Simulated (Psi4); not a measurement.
# MP2/def2-TZVP (core potential) run of IBr (iodine monobromide)

Aim: the vertical singlet–triplet gap of IBr (iodine monobromide) at MP2/def2-TZVP (core potential), from 2 runs. 

Program for the calculation: Psi4 1.11.

11 further runs of the same task are left out: 10 that didn't finish, 1 set aside as unsound or not needed.

### 1 The molecule

The species is IBr (2 atoms), meant as a singlet with charge 0. As SMILES, `BrI`. The coordinates come from a PBE0-D4/def2-TZVP relaxation.

Bond lengths: Br1–I2 2.464 Å.

### 2 The energy at MP2/def2-TZVP (core potential)

File bri.json:

```json
{
 "schema_name": "qcschema_input",
 "schema_version": 1,
 "molecule": {
  "schema_name": "qcschema_molecule",
  "schema_version": 2,
  "symbols": ["Br", "I"],
  "geometry": [0.0, 0.0, -0.00546131, 0.0, 0.0, 4.65035143],
  "molecular_charge": 0,
  "molecular_multiplicity": 1,
  "fix_symmetry": "c1",
  "fix_com": true,
  "fix_orientation": true
 },
 "driver": "energy",
 "model": {
  "method": "mp2",
  "basis": "def2-TZVP"
 },
 "keywords": {
  "puream": true,
  "e_convergence": 1e-09,
  "d_convergence": 1e-08,
  "scf_type": "pk",
  "num_frozen_docc": 13,
  "mp2_type": "conv"
 }
}
```

Started as:

```
psi4 --qcschema bri.json -n 1 --memory 2200MB
```

stdout:

```text
[...]
    !!!  WARNING: ECP capability is in beta. Please check occupations closely.  !!!
[...]
  Running in c1 symmetry.
[...]
  Nuclear repulsion =  187.937111920871615
[...]
  Multiplicity = 1
[...]
  Nalpha       = 30
  Nbeta        = 30
[...]
    Number of basis functions: 98
[...]
   @RHF iter   1: -2868.83324674858250   -4.43778e+00   1.27260e-02 DIIS/ADIIS
[...]
   @RHF iter  11: -2869.08210765352533   -1.86446e-11   9.25984e-09 DIIS
[...]
    Orbital Energies [Eh]
    ---------------------
    Doubly Occupied:
       1A   -490.050892     2A    -65.192606     3A    -58.548155
       4A    -58.546146     5A    -58.546146     6A     -9.865372
       7A     -7.778800     8A     -7.478405     9A     -7.469517
      10A     -7.469517    11A     -5.636270    12A     -5.621800
      13A     -5.621800    14A     -3.221321    15A     -3.217225
      16A     -3.217225    17A     -3.206070    18A     -3.206070
      19A     -2.332309    20A     -2.326011    21A     -2.326011
      22A     -2.310094    23A     -2.310094    24A     -1.047386
      25A     -0.877263    26A     -0.502538    27A     -0.475385
      28A     -0.475385    29A     -0.377519    30A     -0.377519
[...]
  @RHF Final Energy: -2869.08210765352533
   => Energetics <=
    Nuclear Repulsion Energy =            187.9371119208716152
    One-Electron Energy =               -4474.7767431082957046
    Two-Electron Energy =                1417.7575235338988477
    Total Energy =                      -2869.0821076535248721
[...]
 Multipole Moments:
 ------------------------------------------------------------------------------------
     Multipole            Electronic (a.u.)      Nuclear  (a.u.)        Total (a.u.)
 ------------------------------------------------------------------------------------
 L = 1.  Multiply by 2.5417464519 to convert [e a0] to [Debye]
 Dipole X            :         -0.0000002            0.0000000           -0.0000002
 Dipole Y            :          0.0000000            0.0000000            0.0000000
 Dipole Z            :       -115.7329388          116.0676399            0.3347011
 Magnitude           :                                                    0.3347011
[...]
	SCS-MP2 Total Energy (a.u.)        : -2869.77159658340042
	SOS-MP2 Total Energy (a.u.)        : -2869.68326345916466
	SCSN-MP2 Total Energy (a.u.)       : -2869.54850654948814
[...]
	SOS-PI-MP2 Total Energy (a.u.)     : -2869.78345609343751
[...]
	MP2 Total Energy (a.u.)            : -2869.84807019759728
[...]
```

The result, in JSON:

```text
{
 "driver": "energy",
 "model": {
  "method": "mp2",
  "basis": "def2-TZVP"
 },
 "success": true,
 "return_result": -2869.8480701975973,
 "properties": {
  "calcinfo_nbasis": 98,
  "calcinfo_nmo": 98,
  "calcinfo_nalpha": 30,
  "calcinfo_nbeta": 30,
  "calcinfo_natom": 2,
  "nuclear_repulsion_energy": 187.93711192087162,
  "return_energy": -2869.8480701975973,
  "scf_one_electron_energy": -4474.776743108296,
  "scf_two_electron_energy": 1417.7575235338988,
  "scf_dipole_moment": [-2.113757989283729e-07, 1.4713824985776043e-08, 0.33470107446339625],
  "scf_total_energy": -2869.0821076535253,
  "scf_iterations": 11,
  "mp2_same_spin_correlation_energy": -0.2649993727061517,
  "mp2_opposite_spin_correlation_energy": -0.5009631713659903,
  "mp2_singles_energy": 0.0,
  "mp2_doubles_energy": -0.765962544072142,
  "mp2_correlation_energy": -0.7659625440719537,
  "mp2_total_energy": -2869.8480701975973
 }
}
```

It took 6 s on 1 thread of Intel Xeon 6975P-C (Granite Rapids), shared host; peak memory 0.6 GiB.

### 3 The triplet, same level

File bri.py:

```python
import psi4

psi4.set_memory(2200000000)
psi4.set_num_threads(1)
psi4.set_output_file('bri.out', False)

m = psi4.geometry("""
0 3
Br     0.00000000     0.00000000    -0.00546131
I      0.00000000     0.00000000     4.65035143
units au
symmetry c1
""")

psi4.set_options({
    'basis': 'def2-TZVP',
    'reference': 'uhf',
    'puream': True,
    'e_convergence': 1e-09,
    'd_convergence': 1e-08,
    'scf_type': 'pk',
    'num_frozen_docc': 13,
    'mp2_type': 'conv',
    'maxiter': 100,
})

e = psi4.energy("mp2")
print(f'mp2 energy: {e:.10f} Eh')
```

Started as:

```
python bri.py
```

bri.out:

```text
[...]
    !!!  WARNING: ECP capability is in beta. Please check occupations closely.  !!!
[...]
  Running in c1 symmetry.
[...]
  Nuclear repulsion =  187.937111920871672
[...]
  Multiplicity = 3
[...]
  Nalpha       = 31
  Nbeta        = 29
[...]
    Number of basis functions: 98
[...]
   @UHF iter   1: -2868.73867221645878   -4.34323e+00   1.29806e-02 ADIIS/DIIS
[...]
   @UHF iter  15: -2869.01016754274178   -6.82121e-12   5.11798e-09 DIIS
[...]
   @S^2 Observed:                2.023175185E+00
[...]
    Orbital Energies [Eh]
    ---------------------
    Alpha Occupied:
       1A   -490.009468     2A    -65.152065     3A    -58.509302
       4A    -58.506399     5A    -58.504931     6A     -9.829137
       7A     -7.805583     8A     -7.444369     9A     -7.435550
      10A     -7.431057    11A     -5.663076    12A     -5.653477
      13A     -5.642445    14A     -3.181219    15A     -3.179541
      16A     -3.176419    17A     -3.170661    18A     -3.170345
      19A     -2.356709    20A     -2.354469    21A     -2.345718
      22A     -2.338093    23A     -2.337275    24A     -1.065330
      25A     -0.941080    26A     -0.563818    27A     -0.515020
      28A     -0.476404    29A     -0.417457    30A     -0.389459
      31A     -0.303174
[...]
  @UHF Final Energy: -2869.01016754274178
   => Energetics <=
    Nuclear Repulsion Energy =            187.9371119208716721
    One-Electron Energy =               -4475.5061680438875555
    Two-Electron Energy =                1418.5588885802740151
    Total Energy =                      -2869.0101675427417831
  UHF NO Occupations:
  HONO-2 :   29  A 1.9954007
  HONO-1 :   30  A 1.0000000
[...]
 Multipole Moments:
 ------------------------------------------------------------------------------------
     Multipole            Electronic (a.u.)      Nuclear  (a.u.)        Total (a.u.)
 ------------------------------------------------------------------------------------
 L = 1.  Multiply by 2.5417464519 to convert [e a0] to [Debye]
 Dipole X            :         -0.0000000            0.0000000           -0.0000000
 Dipole Y            :         -0.0000000            0.0000000           -0.0000000
 Dipole Z            :         56.6945673          -55.8431594            0.8514079
 Magnitude           :                                                    0.8514079
[...]
	SCS-MP2 Total Energy (a.u.)        : -2869.68379205929205
	SOS-MP2 Total Energy (a.u.)        : -2869.64367729049127
	SCSN-MP2 Total Energy (a.u.)       : -2869.47927594263274
[...]
	SOS-PI-MP2 Total Energy (a.u.)     : -2869.69240880954885
[...]
	MP2 Total Energy (a.u.)            : -2869.76402159689269
[...]
```

On the terminal:

```text
mp2 energy: -2869.7640215969 Eh
```

It took 8.4 s on 1 thread of Intel Xeon 6975P-C (Granite Rapids), shared host; peak memory 0.6 GiB.

### 4 Summary of results

At MP2/def2-TZVP (core potential), 13 core orbitals frozen:

| quantity | value |
| --- | --- |
| singlet: total energy | -2869.84807 Eh |
| singlet: HOMO energy (Hartree–Fock orbitals) | -10.27 eV |
| singlet: LUMO energy (Hartree–Fock orbitals) | -0.17 eV |
| singlet: HOMO–LUMO gap (Hartree–Fock orbitals) | 10.11 eV |
| singlet: correlation energy (13 core orbitals frozen) | -766.0 mEh |
| triplet: total energy | -2869.76402 Eh |
| triplet: HOMO energy (Hartree–Fock orbitals) (highest over α and β) | -8.25 eV |
| triplet: LUMO energy (Hartree–Fock orbitals) (lowest over α and β) | -1.97 eV |
| triplet: correlation energy (13 core orbitals frozen) | -753.9 mEh |
| triplet: ⟨S²⟩ of the reference determinant | 2.023 |
| vertical energy of the triplet above the singlet | 2.287 eV |

In words: At this shape the triplet lies 2.29 eV (221 kJ/mol) above the singlet.
